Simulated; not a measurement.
# TiGe4: from a guess to a relaxed structure

Aim: relax a trial structure of TiGe4 and see where it ends.

Computed with an electronic-structure code (DFT PBE, scalar-relativistic, plane waves, PAW, unless a step's input says otherwise).

### 1 Starting point

Symmetry: Pm-3m, No. 221, cubic system. The conventional cell has a = 4.596 Å, b = 4.596 Å, c = 4.596 Å, α = 90.00°, β = 90.00°, γ = 90.00°. Ti (site symmetry m-3m) has 12 Ge at 3.25 Å in its first shell of neighbours. Around Ge (site symmetry 4/mmm) lie 2 Ge at 2.30 Å. Ge (site symmetry m-3m) is surrounded by 6 Ge at 2.30 Å.

Structure file:

```
Ti Ge
1.0
     4.59626    0.00000    0.00000
     0.00000    4.59626    0.00000
     0.00000    0.00000    4.59626
Ti Ge
1 4
Direct
  0.00000 0.00000 0.00000
  0.00000 0.50000 0.50000
  0.50000 0.00000 0.50000
  0.50000 0.50000 0.00000
  0.50000 0.50000 0.50000
```

Recipe of the guess: random cell by space group and Wyckoff sites (Pm-3m, No. 221). Lengths come from tabulated atomic sizes and are only a guess.

### 2 A first look at the guess

File input.yaml:

```yaml
crystal:
  lattice:
    - [4.5962577, 0.0, 0.0]
    - [0.0, 4.5962577, 0.0]
    - [0.0, 0.0, 4.5962577]
  atoms:
    - { symbol: Ti, position: [0.0, 0.0, 0.0] }
    - { symbol: Ge, position: [0.0, 0.5, 0.5] }
    - { symbol: Ge, position: [0.5, 0.0, 0.5] }
    - { symbol: Ge, position: [0.5, 0.5, 0.0] }
    - { symbol: Ge, position: [0.5, 0.5, 0.5] }
basis:
  ecutwfc: 420
kpoints:
  mp_grid: { grid: [4, 4, 4] }
hamiltonian:
  xc: pbe
scf:
  occupations: { method: gaussian, width: 0.1 }
  lower_state_search: "off"
output:
  forces: true
  stress: true
  eigenvalues: true
```

Run with:

```
$ dft run input.yaml --threads 1 --pin off --max-ram 2560MiB --backend cpu --events-out ev --progress --plain --runs-dir out
```

Standard output (excerpt; [...] marks lines left out):

```text
[...]
SCF converged after 8 iterations
Free energy (F): -19674.385167 eV
[...]
E sigma→0 (E₀):  -19674.377154 eV
Entropy (-TS):   -0.016027 eV (-3.205 meV/atom)
Fermi energy:    10.784647 eV
[...]
--- Forces (eV/Å), atoms counted from 1 ---
  atom   1  Ti    -0.00000000    -0.00000000     0.00000000
  atom   2  Ge     0.00000000     0.00000000    -0.00000000
  atom   3  Ge    -0.00000000    -0.00000000     0.00000000
  atom   4  Ge     0.00000000    -0.00000000     0.00000000
  atom   5  Ge     0.00000000    -0.00000000     0.00000000
[...]
--- Stress (GPa, compression-positive) ---
       14.598872       0.000000       0.000000
       -0.000000      14.598872      -0.000000
        0.000000      -0.000000      14.598872
  P = ⅓ Tr σ = 14.5989 GPa (145.989 kbar)
--- Band table (eV; the first three rows and the last of 10) ---
[...]
```

Run time: 7 s. Hardware: 1 thread of Intel Xeon at 2.50GHz (Skylake/Cascade Lake), shared host; peak memory 0.39 GiB.

From the probe: pressure 14.6 GPa, largest force 0.00 eV/Å, gap on this mesh none (metal). A guess like this is first relaxed loosely on the coarse mesh.

### 3 Coarse relaxation

Changes to input.yaml since step 2:

```diff
@@ -24 +24,6 @@
   eigenvalues: true
+relax:
+  adjacent_minimum: "off"
+  f_tol: 0.04
+  max_steps: 70
+  cell: { stress_tol: 0.4 }
```

Run with:

```
$ dft run input.yaml --threads 1 --pin off --max-ram 2560MiB --backend cpu --events-out ev --progress --plain --runs-dir out
```

Standard output:

```text
Warning: RAYON_NUM_THREADS=1 ignored (pool sized by the plan → 1); use --threads N
Engine: dft, x86_64-unknown-linux-gnu
Pseudopotentials: kind: paw
Pseudopotential: Ti, paw, valence charge 12, recommended cutoff 420 eV (normal), Ti.paw
Pseudopotential: Ge, paw, valence charge 14, recommended cutoff 420 eV (normal), Ge.paw
Functional definition: PBE
  parameter kappa = 0.804
  parameter beta = 0.06672455060314922
  exchange = pbe_x(kappa = kappa, mu = beta*pi^2/3)
  correlation = pbe_c(beta = beta)
Crystal: 5 atoms, lattice volume = 97.099 Å³
Basis set: ecut = 420 eV, 1863 PW (Γ), exchange–correlation on 64×64×64 points (8 copies of the dense FFT grid, shifted against one another)
Bands: 41, of which v1, the nominal top of the filled ones, is band 34 counted from 1 (33 counted from 0)
Symmetry: 48 space group operations
Space group: Pm-3m (ITA 221), of the structure as read, at distance tolerance 4.6e-5 Å
k-points: 10 of 64
Non-local potential: Ti, projectors of the file, l = 0: 3, l = 1: 2, l = 2: 3, l = 3: 1
Non-local potential: Ge, projectors of the file, l = 0: 2, l = 1: 2, l = 2: 3, l = 3: 1
PAW form: soft (Blöchl's): semilocal exchange-correlation on the pseudo side does not see the compensation charge
PAW one-centre angular grid: Ti, 590 points (default); XC on 64 Gauss nodes
PAW one-centre angular grid: Ge, 590 points (default); XC on 64 Gauss nodes
Initial density: superposition of atomic densities (neutral atoms: chi_scale 0, normalization atom), corrected by the library's trained network
Initial wavefunctions: pseudopotential atomic-orbital guess
Functional: x = pbe(κ = 0.804, μ = 0.2195149727645171), c = pbe(β = 0.06672455060314922)
SCF iter   1: F=—  HF=-19674.472217 eV  |F-HF|=—  |Δ(HF+E_count)|=         —  Δρ=2.04e-2  dr2=9.88e-1  ethr=1.77e-3  ⟨swp⟩=6.8  Hψ=1698  notcnv=0
preconditioner: auto → Resta (q_TF=auto, 2.571 Å⁻¹)  ε∞=3.2  [insulator: Δε(μ)=0.157 eV  Ē_g=19.621 eV  σ=0.100 eV  W_gap=0.64  n_scr=26 (ndim 8)  ℏωp=29.2 eV  f_vac=0.000  D(μ)=3.99/eV (n_scr^D=26)  ε∞_Penn≈3.2]
SCF iter   2: F=—  HF=-19674.404040 eV  |F-HF|=—  |Δ(HF+E_count)|=   6.82e-2  Δρ=9.89e-3  dr2=2.34e-1  ethr=1.45e-3  ⟨swp⟩=1.9  Hψ=526  notcnv=0  defer=4
SCF iter   3: F=—  HF=-19674.385903 eV  |F-HF|=—  |Δ(HF+E_count)|=   1.81e-2  Δρ=1.30e-3  dr2=8.04e-4  ethr=3.44e-4  ⟨swp⟩=2.0  Hψ=439  notcnv=0  defer=8
SCF iter   4: F=—  HF=-19674.384946 eV  |F-HF|=—  |Δ(HF+E_count)|=   9.57e-4  Δρ=5.23e-4  dr2=2.08e-4  ethr=1.18e-6  ⟨swp⟩=2.0  Hψ=695  notcnv=0  defer=8
SCF iter   5: F=—  HF=-19674.385032 eV  |F-HF|=—  |Δ(HF+E_count)|=   8.58e-5  Δρ=3.19e-4  dr2=2.01e-4  ethr=3.06e-7  ⟨swp⟩=2.1  Hψ=729  notcnv=0  defer=8
SCF iter   6: F=—  HF=-19674.385021 eV  |F-HF|=—  |Δ(HF+E_count)|=   1.11e-5  Δρ=1.32e-4  dr2=3.83e-5  ethr=2.96e-7  ⟨swp⟩=1.2  Hψ=399  notcnv=0  defer=8
SCF iter   7: F=—  HF=-19674.385167 eV  |F-HF|=—  |Δ(HF+E_count)|=   1.47e-4  Δρ=2.40e-5  dr2=1.09e-6  ethr=5.63e-8  ⟨swp⟩=1.1  Hψ=406  notcnv=0  defer=13
SCF iter   8: F=-19674.385167 eV  HF=-19674.385167 eV  |F-HF|=9.55e-9  |Δ(HF+E_count)|=   1.05e-7  Δρ=3.36e-6  dr2=1.57e-8  ethr=1.47e-10  ⟨swp⟩=5.8  Hψ=1738  notcnv=0
SCF 1 converged in 8 iterations: F = -19674.385167 eV  dr2 = 1.57e-8
relax step   1: F+E_penalty+E_count = -19674.38516732 eV  Δ(F+E_penalty+E_count) = +0.000e0 eV  max|allowed force component| = 3.329e-29 eV/Å  Δτ_max = 0.0000 Å  P = +14.599 GPa  Ω = 97.099 Å³  (8 SCF iters, dr2 threshold 1.00e-7 eV, accepted)
Crystal: 5 atoms, lattice volume = 111.136 Å³
Basis set: ecut = 420 eV, 2109 PW (Γ), exchange–correlation on 64×64×64 points (8 copies of the dense FFT grid, shifted against one another)
Initial density: handed on by an earlier stage of this run
Initial wavefunctions: those handed on with the density
iter 1 solved again at ethr=2.65e-5 eV; its pass at ethr=3.10e-3 eV (dr2=1.80e-2 eV) is discarded
SCF iter   1: F=—  HF=-19675.077865 eV  |F-HF|=—  |Δ(HF+E_count)|=         —  Δρ=3.98e-3  dr2=1.93e-2  ethr=2.65e-5  ⟨swp⟩=1.9  Hψ=1872  notcnv=0
preconditioner: auto → Resta (q_TF=auto, 2.514 Å⁻¹)  ε∞=3.1  [insulator: Δε(μ)=0.156 eV  Ē_g=19.042 eV  σ=0.100 eV  W_gap=0.61  n_scr=26 (ndim 8)  ℏωp=27.3 eV  f_vac=0.000  D(μ)=4.50/eV (n_scr^D=32)  ε∞_Penn≈3.1]
SCF iter   2: F=—  HF=-19675.076560 eV  |F-HF|=—  |Δ(HF+E_count)|=   1.31e-3  Δρ=2.16e-3  dr2=4.77e-3  ethr=2.65e-5  ⟨swp⟩=2.0  Hψ=459  notcnv=0
SCF iter   3: F=—  HF=-19675.076651 eV  |F-HF|=—  |Δ(HF+E_count)|=   9.15e-5  Δρ=4.99e-4  dr2=1.59e-4  ethr=7.02e-6  ⟨swp⟩=2.0  Hψ=699  notcnv=0
SCF iter   4: F=—  HF=-19675.076710 eV  |F-HF|=—  |Δ(HF+E_count)|=   5.87e-5  Δρ=1.58e-4  dr2=1.51e-5  ethr=2.34e-7  ⟨swp⟩=2.0  Hψ=706  notcnv=0
SCF iter   5: F=—  HF=-19675.076717 eV  |F-HF|=—  |Δ(HF+E_count)|=   6.73e-6  Δρ=3.29e-5  dr2=5.87e-7  ethr=2.22e-8  ⟨swp⟩=2.0  Hψ=703  notcnv=0
SCF iter   6: F=-19675.076716 eV  HF=-19675.076716 eV  |F-HF|=1.61e-7  |Δ(HF+E_count)|=   5.16e-7  Δρ=8.64e-6  dr2=8.60e-8  ethr=7.35e-10  ⟨swp⟩=5.2  Hψ=1734  notcnv=0
SCF 2 converged in 6 iterations: F = -19675.076716 eV  dr2 = 8.60e-8
relax step   2: F+E_penalty+E_count = -19675.07671624 eV  Δ(F+E_penalty+E_count) = -6.915e-1 eV  max|allowed force component| = 1.651e-29 eV/Å  Δτ_max = 0.0000 Å  P = +2.547 GPa  Ω = 111.136 Å³  energy of the carried Pulay correction = -2.939e-3 eV  (6 SCF iters, dr2 threshold 5.00e-7 eV, accepted)
Crystal: 5 atoms, lattice volume = 114.635 Å³
Basis set: ecut = 420 eV, 2205 PW (Γ), exchange–correlation on 64×64×64 points (8 copies of the dense FFT grid, shifted against one another)
iter 1 solved again at ethr=2.74e-6 eV; its pass at ethr=3.10e-3 eV (dr2=1.86e-3 eV) is discarded
SCF iter   1: F=—  HF=-19675.109100 eV  |F-HF|=—  |Δ(HF+E_count)|=         —  Δρ=1.13e-3  dr2=2.01e-3  ethr=2.74e-6  ⟨swp⟩=1.9  Hψ=1833  notcnv=0
preconditioner: auto → Resta (q_TF=auto, 2.501 Å⁻¹)  ε∞=3.0  [insulator: Δε(μ)=0.140 eV  Ē_g=18.938 eV  σ=0.100 eV  W_gap=0.57  n_scr=26 (ndim 8)  ℏωp=26.9 eV  f_vac=0.000  D(μ)=4.61/eV (n_scr^D=32)  ε∞_Penn≈3.0]
SCF iter   2: F=—  HF=-19675.108981 eV  |F-HF|=—  |Δ(HF+E_count)|=   1.19e-4  Δρ=5.80e-4  dr2=4.80e-4  ethr=2.74e-6  ⟨swp⟩=1.0  Hψ=410  notcnv=0
SCF iter   3: F=—  HF=-19675.109222 eV  |F-HF|=—  |Δ(HF+E_count)|=   2.41e-4  Δρ=1.04e-4  dr2=6.24e-6  ethr=7.06e-7  ⟨swp⟩=2.5  Hψ=724  notcnv=0
SCF iter   4: F=—  HF=-19675.109215 eV  |F-HF|=—  |Δ(HF+E_count)|=   7.11e-6  Δρ=3.83e-5  dr2=9.36e-7  ethr=9.18e-9  ⟨swp⟩=2.0  Hψ=737  notcnv=0
iter 5 did not close the SCF: its close was put off for the readings that it lacked (scf_convergence_deferred on its scf_iter line)
SCF iter   5: F=-19675.109215 eV  HF=-19675.109215 eV  |F-HF|=2.26e-8  |Δ(HF+E_count)|=   4.67e-7  Δρ=6.72e-6  dr2=3.08e-8  ethr=1.38e-9  ⟨swp⟩=2.0  Hψ=505  notcnv=0
SCF iter   6: F=-19675.109215 eV  HF=-19675.109215 eV  |F-HF|=5.39e-9  |Δ(HF+E_count)|=   2.12e-9  Δρ=1.73e-6  dr2=2.91e-9  ethr=4.52e-11  ⟨swp⟩=1.2  Hψ=1201  notcnv=0
SCF 3 converged in 6 iterations: F = -19675.109215 eV  dr2 = 2.91e-9
relax step   3: F+E_penalty+E_count = -19675.10921532 eV  Δ(F+E_penalty+E_count) = -3.250e-2 eV  max|allowed force component| = 1.553e-29 eV/Å  Δτ_max = 0.0000 Å  P = +0.539 GPa  Ω = 114.635 Å³  energy of the carried Pulay correction = -3.611e-3 eV  (6 SCF iters, dr2 threshold 5.00e-7 eV, accepted)
Crystal: 5 atoms, lattice volume = 115.612 Å³
Basis set: ecut = 420 eV, 2301 PW (Γ), exchange–correlation on 64×64×64 points (8 copies of the dense FFT grid, shifted against one another)
iter 1 solved again at ethr=5.47e-7 eV; its pass at ethr=3.10e-3 eV (dr2=3.72e-4 eV) is discarded
SCF iter   1: F=—  HF=-19675.110500 eV  |F-HF|=—  |Δ(HF+E_count)|=         —  Δρ=3.19e-4  dr2=1.69e-4  ethr=5.47e-7  ⟨swp⟩=2.0  Hψ=1761  notcnv=0
preconditioner: auto → Resta (q_TF=auto, 2.497 Å⁻¹)  ε∞=3.0  [insulator: Δε(μ)=0.137 eV  Ē_g=18.918 eV  σ=0.100 eV  W_gap=0.56  n_scr=26 (ndim 8)  ℏωp=26.8 eV  f_vac=0.000  D(μ)=4.62/eV (n_scr^D=32)  ε∞_Penn≈3.0]
SCF iter   2: F=—  HF=-19675.110750 eV  |F-HF|=—  |Δ(HF+E_count)|=   2.50e-4  Δρ=1.67e-4  dr2=4.23e-5  ethr=2.48e-7  ⟨swp⟩=1.0  Hψ=410  notcnv=0
SCF iter   3: F=—  HF=-19675.110748 eV  |F-HF|=—  |Δ(HF+E_count)|=   1.59e-6  Δρ=2.54e-5  dr2=2.72e-7  ethr=6.22e-8  ⟨swp⟩=2.3  Hψ=561  notcnv=0
iter 4 did not close the SCF: its close was put off for the readings that it lacked (scf_convergence_deferred on its scf_iter line)
SCF iter   4: F=-19675.110748 eV  HF=-19675.110748 eV  |F-HF|=4.40e-8  |Δ(HF+E_count)|=   1.63e-7  Δρ=1.13e-5  dr2=1.19e-7  ethr=4.00e-10  ⟨swp⟩=2.0  Hψ=739  notcnv=0
iter 5 did not close the SCF: its close was put off for the readings that it lacked (scf_convergence_deferred on its scf_iter line)
SCF iter   5: F=-19675.110748 eV  HF=-19675.110748 eV  |F-HF|=1.06e-8  |Δ(HF+E_count)|=   1.60e-8  Δρ=3.41e-6  dr2=1.63e-8  ethr=1.75e-10  ⟨swp⟩=2.0  Hψ=567  notcnv=0
SCF iter   6: F=-19675.110748 eV  HF=-19675.110748 eV  |F-HF|=9.71e-10  |Δ(HF+E_count)|=  9.17e-10  Δρ=1.12e-6  dr2=1.63e-9  ethr=2.39e-11  ⟨swp⟩=1.8  Hψ=989  notcnv=0
SCF 4 converged in 6 iterations: F = -19675.110748 eV  dr2 = 1.63e-9
relax step   4: F+E_penalty+E_count = -19675.11074789 eV  Δ(F+E_penalty+E_count) = -1.533e-3 eV  max|allowed force component| = 2.264e-29 eV/Å  Δτ_max = 0.0000 Å  P = +0.028 GPa  Ω = 115.612 Å³  energy of the carried Pulay correction = -3.795e-3 eV  (6 SCF iters, dr2 threshold 5.00e-7 eV, accepted)
Basis set: ecut = 420 eV, 2301 PW (Γ), exchange–correlation on 72×72×72 points (8 copies of the dense FFT grid, shifted against one another)
Initial wavefunctions: pseudopotential atomic-orbital guess (no wavefunctions were taken with the density)
iter 1 solved again at ethr=1.23e-6 eV; its pass at ethr=3.10e-3 eV (dr2=8.37e-4 eV) is discarded
SCF iter   1: F=—  HF=-19675.034215 eV  |F-HF|=—  |Δ(HF+E_count)|=         —  Δρ=3.48e-3  dr2=6.26e-4  ethr=1.23e-6  ⟨swp⟩=1.6  Hψ=2164  notcnv=0
preconditioner: auto → Resta (q_TF=auto, 2.497 Å⁻¹)  ε∞=3.0  [insulator: Δε(μ)=0.135 eV  Ē_g=18.919 eV  σ=0.100 eV  W_gap=0.55  n_scr=26 (ndim 8)  ℏωp=26.8 eV  f_vac=0.000  D(μ)=4.63/eV (n_scr^D=32)  ε∞_Penn≈3.0]
SCF iter   2: F=—  HF=-19675.099776 eV  |F-HF|=—  |Δ(HF+E_count)|=   6.56e-2  Δρ=1.75e-3  dr2=1.05e-4  ethr=9.21e-7  ⟨swp⟩=2.0  Hψ=512  notcnv=0
SCF iter   3: F=—  HF=-19675.116773 eV  |F-HF|=—  |Δ(HF+E_count)|=   1.70e-2  Δρ=6.96e-4  dr2=4.43e-5  ethr=1.54e-7  ⟨swp⟩=2.2  Hψ=541  notcnv=0
SCF iter   4: F=—  HF=-19675.119677 eV  |F-HF|=—  |Δ(HF+E_count)|=   2.90e-3  Δρ=7.27e-5  dr2=3.05e-6  ethr=6.52e-8  ⟨swp⟩=2.0  Hψ=640  notcnv=0
SCF iter   5: F=—  HF=-19675.119679 eV  |F-HF|=—  |Δ(HF+E_count)|=   2.42e-6  Δρ=1.35e-5  dr2=2.62e-7  ethr=4.49e-9  ⟨swp⟩=2.0  Hψ=706  notcnv=0
SCF iter   6: F=—  HF=-19675.119679 eV  |F-HF|=—  |Δ(HF+E_count)|=   3.70e-8  Δρ=4.71e-6  dr2=2.13e-8  ethr=3.85e-10  ⟨swp⟩=2.0  Hψ=706  notcnv=0
SCF iter   7: F=-19675.119679 eV  HF=-19675.119679 eV  |F-HF|=4.55e-10  |Δ(HF+E_count)|=   1.09e-8  Δρ=7.88e-7  dr2=9.28e-10  ethr=4.71e-12  ⟨swp⟩=4.1  Hψ=1430  notcnv=0
SCF 5 converged in 7 iterations: F = -19675.119679 eV  dr2 = 9.28e-10
relax step   5: F+E_penalty+E_count = -19675.11967904 eV  Δ(F+E_penalty+E_count) = -8.931e-3 eV  max|allowed force component| = 1.001e-29 eV/Å  Δτ_max = 0.0000 Å  P = +0.197 GPa  Ω = 115.612 Å³  stress off target by 1.97e-1 GPa  SCF on the basis re-selected at this cell (its energy is not comparable with the rows above)  (7 SCF iters)
basis re-selected at this cell: Δ(F+E_penalty+E_count) = -8.931e-3 eV, ΔP = +0.170 GPa vs the last step (what re-selecting the basis moved, of the pressure what is left beyond the Pulay correction that the steps carried, after the strain that the cell walked since its last selection, with what the two solves' SCF thresholds leave and, on support functions, any second-order correction that the steps lacked; it is no measure of the basis error at this ecutwfc). The dense FFT grid was sized anew with the basis: this SCF ran on 36×36×36 points, the steps before it on 32×32×32, so part of this shift can come from that change (see relax.cell in the input reference). This SCF's stress stands 1.97e-1 GPa from its target on what of the cell is left free (relax.cell.stress_tol is 4.00e-1 GPa) and its largest allowed force component is 1.00e-29 eV/Å (relax.f_tol is 4.00e-2 eV/Å): within both
SCF converged after 7 iterations
Free energy (F): -19675.119679 eV
Harris-Foulkes:  -19675.119679 eV  (|F-HF|=4.55e-10)
Internal energy: -19675.096697 eV  (E = F + TS)
E sigma→0 (E₀):  -19675.108188 eV
Entropy (-TS):   -0.022982 eV (-4.596 meV/atom)
Fermi energy:    8.442987 eV
--- Per-component energies (eV) ---
  E_band       = -809.998328
  E_kinetic    = 707.554470
  E_local      = -11002.493042  (includes V_loc(G=0)·N_el)
  E_nonlocal   = 1675.248131
  E_hartree    = 4792.815296
  E_xc         = -396.091731
  E_vxc        = -374.960588  (∫ρ·V_xc dr)
  E_paw        = -9115.485784  (= ΣΔE_a)
  E_vpaw       = -1400.979491  (= ΣTr[D̂ρ^β])
  E_aug_tail   = 0.001149  (compensation charges beyond the density's cutoff)
  E_ewald      = -6336.645186
  E_smearing   = -0.022982  (= −TS)
  E_closure    = 0.000000  (closes the sum)
  Σ components = -19675.119679   (vs F -19675.119679, Δ=0.00e0)
--- Forces (eV/Å), atoms counted from 1 ---
  atom   1  Ti     0.00000000    -0.00000000     0.00000000
  atom   2  Ge     0.00000000     0.00000000    -0.00000000
  atom   3  Ge     0.00000000    -0.00000000     0.00000000
  atom   4  Ge     0.00000000     0.00000000    -0.00000000
  atom   5  Ge     0.00000000     0.00000000     0.00000000
  max |Σ_I F_I| component: 2.87e-29 eV/Å
--- Stress (GPa, compression-positive) ---
        0.197398      -0.000000      -0.000000
       -0.000000       0.197398       0.000000
       -0.000000       0.000000       0.197398
  P = ⅓ Tr σ = 0.1974 GPa (1.974 kbar)
--- Band table (eV; the first three rows and the last of 10) ---
  k-point 0: bands = ["-49.5827", "-25.8032", "-25.8032", "-25.8032", "-16.2502", "-16.2502", "-16.0679", "-16.0679", "-16.0679", "-16.0172", "-15.9567", "-15.9567", "-15.9528", "-15.9528", "-15.9528", "-15.9371", "-15.9242", "-15.9242", "-15.9242", "-15.7839", "-15.7839", "-15.7839", "-15.6572", "-15.6572", "-3.9007", "1.8526", "1.8526", "3.7775", "3.7775", "3.7775", "4.7530", "8.5847", "8.5847", "8.5847", "8.6623", "8.6623", "9.9014", "9.9014", "9.9014", "10.0780", "10.0780"]
  k-point 1: bands = ["-49.5827", "-25.8035", "-25.8031", "-25.8031", "-16.2500", "-16.2009", "-16.0673", "-16.0469", "-16.0469", "-16.0079", "-15.9566", "-15.9542", "-15.9532", "-15.9527", "-15.9527", "-15.9394", "-15.9310", "-15.9310", "-15.9242", "-15.7992", "-15.7992", "-15.7840", "-15.7155", "-15.6573", "-3.6526", "0.4057", "1.9414", "3.9317", "3.9492", "3.9492", "7.0780", "7.8581", "8.2727", "8.2727", "8.2957", "8.6114", "8.8716", "9.0213", "9.0213", "10.4847", "10.6356"]
  k-point 2: bands = ["-49.5827", "-25.8039", "-25.8031", "-25.8031", "-16.2499", "-16.1452", "-16.0668", "-16.0184", "-16.0184", "-15.9804", "-15.9567", "-15.9536", "-15.9524", "-15.9524", "-15.9502", "-15.9447", "-15.9447", "-15.9433", "-15.9242", "-15.8154", "-15.8154", "-15.7981", "-15.7841", "-15.6574", "-3.3058", "-0.6258", "2.0378", "4.1522", "4.1522", "4.2439", "7.1836", "7.2995", "7.9940", "7.9940", "8.3719", "8.3719", "8.6387", "8.7820", "10.6653", "11.2475", "11.2475"]
  k-point 9: bands = ["-49.5827", "-25.8037", "-25.8037", "-25.8037", "-15.9849", "-15.9849", "-15.9849", "-15.9621", "-15.9579", "-15.9579", "-15.9579", "-15.9497", "-15.9497", "-15.9454", "-15.9454", "-15.9454", "-15.9448", "-15.9448", "-15.9310", "-15.9310", "-15.9310", "-15.8899", "-15.8899", "-15.8899", "-1.7579", "-0.1239", "-0.1239", "-0.1239", "5.4286", "5.4286", "5.4286", "8.5807", "8.8651", "8.8651", "8.8651", "8.9069", "8.9069", "11.0074", "11.0074", "12.3186", "12.3186"]
--- Relaxed structure (4 steps of the walk, 4 accepted, 1 SCFs on fresh bases) ---
  F+E_penalty+E_count = -19675.11967904 eV   max|allowed force component| = 1.001e-29 eV/Å   (the final SCF, on the basis selected at the relaxed cell)
  cell:  # Å, volume = 115.6116 Å³
    - [4.871549852943792, 1.1555579666323415e-33, 2.5679065925163146e-33]
    - [6.419766481290786e-34, 4.871549852943792, 0.0]
    - [3.0814879110195774e-33, 0.0, 4.871549852943792]
  atoms:
    - { symbol: Ti, position: [1.5196506348294423e-33, 1.3967377158390065e-36, -5.586950863343269e-35] }
    - { symbol: Ge, position: [-2.6817364144053953e-34, 0.5, 0.5] }
    - { symbol: Ge, position: [0.5, 5.726624634925263e-35, 0.5] }
    - { symbol: Ge, position: [0.5, 0.5, 1.3967377158358007e-34] }
    - { symbol: Ge, position: [0.5, 0.5, 0.5] }
```

It took 35 s on 1 thread of Intel Xeon at 2.50GHz (Skylake/Cascade Lake), shared host; peak memory 0.42 GiB.

The steps of the relaxation:

| step | energy from step 1 (eV/cell) | largest force component (eV/Å) | pressure (GPa) | volume (Å³) |
| --- | --- | --- | --- | --- |
| 1 | 0.0000 | 0.0000 | 14.60 | 97.10 |
| 2 | -0.6915 | 0.0000 | 2.55 | 111.14 |
| 3 | -0.7240 | 0.0000 | 0.54 | 114.64 |
| 4 | -0.7256 | 0.0000 | 0.03 | 115.61 |
| 5 | -0.7345 | 0.0000 | 0.20 | 115.61 |

Step 1 is the start. Step 5 repeats the geometry before it on a plane-wave basis chosen anew for that cell, so its energy need not be comparable with the rows above.

|  | before | after | change |
| --- | --- | --- | --- |
| a (Å) | 4.596 | 4.872 | +6.0 % |
| b (Å) | 4.596 | 4.872 | +6.0 % |
| c (Å) | 4.596 | 4.872 | +6.0 % |
| volume (Å³/atom) | 19.42 | 23.12 | +19.1 % |
| shortest distance (Å) | 2.298 | 2.436 | +6.0 % |
| space group (0.01 Å) | Pm-3m | Pm-3m | same |

Forces and stress were held to the start's 48 operations: a distortion of lower symmetry was not tested.

(Continued in part 2 of 2.)
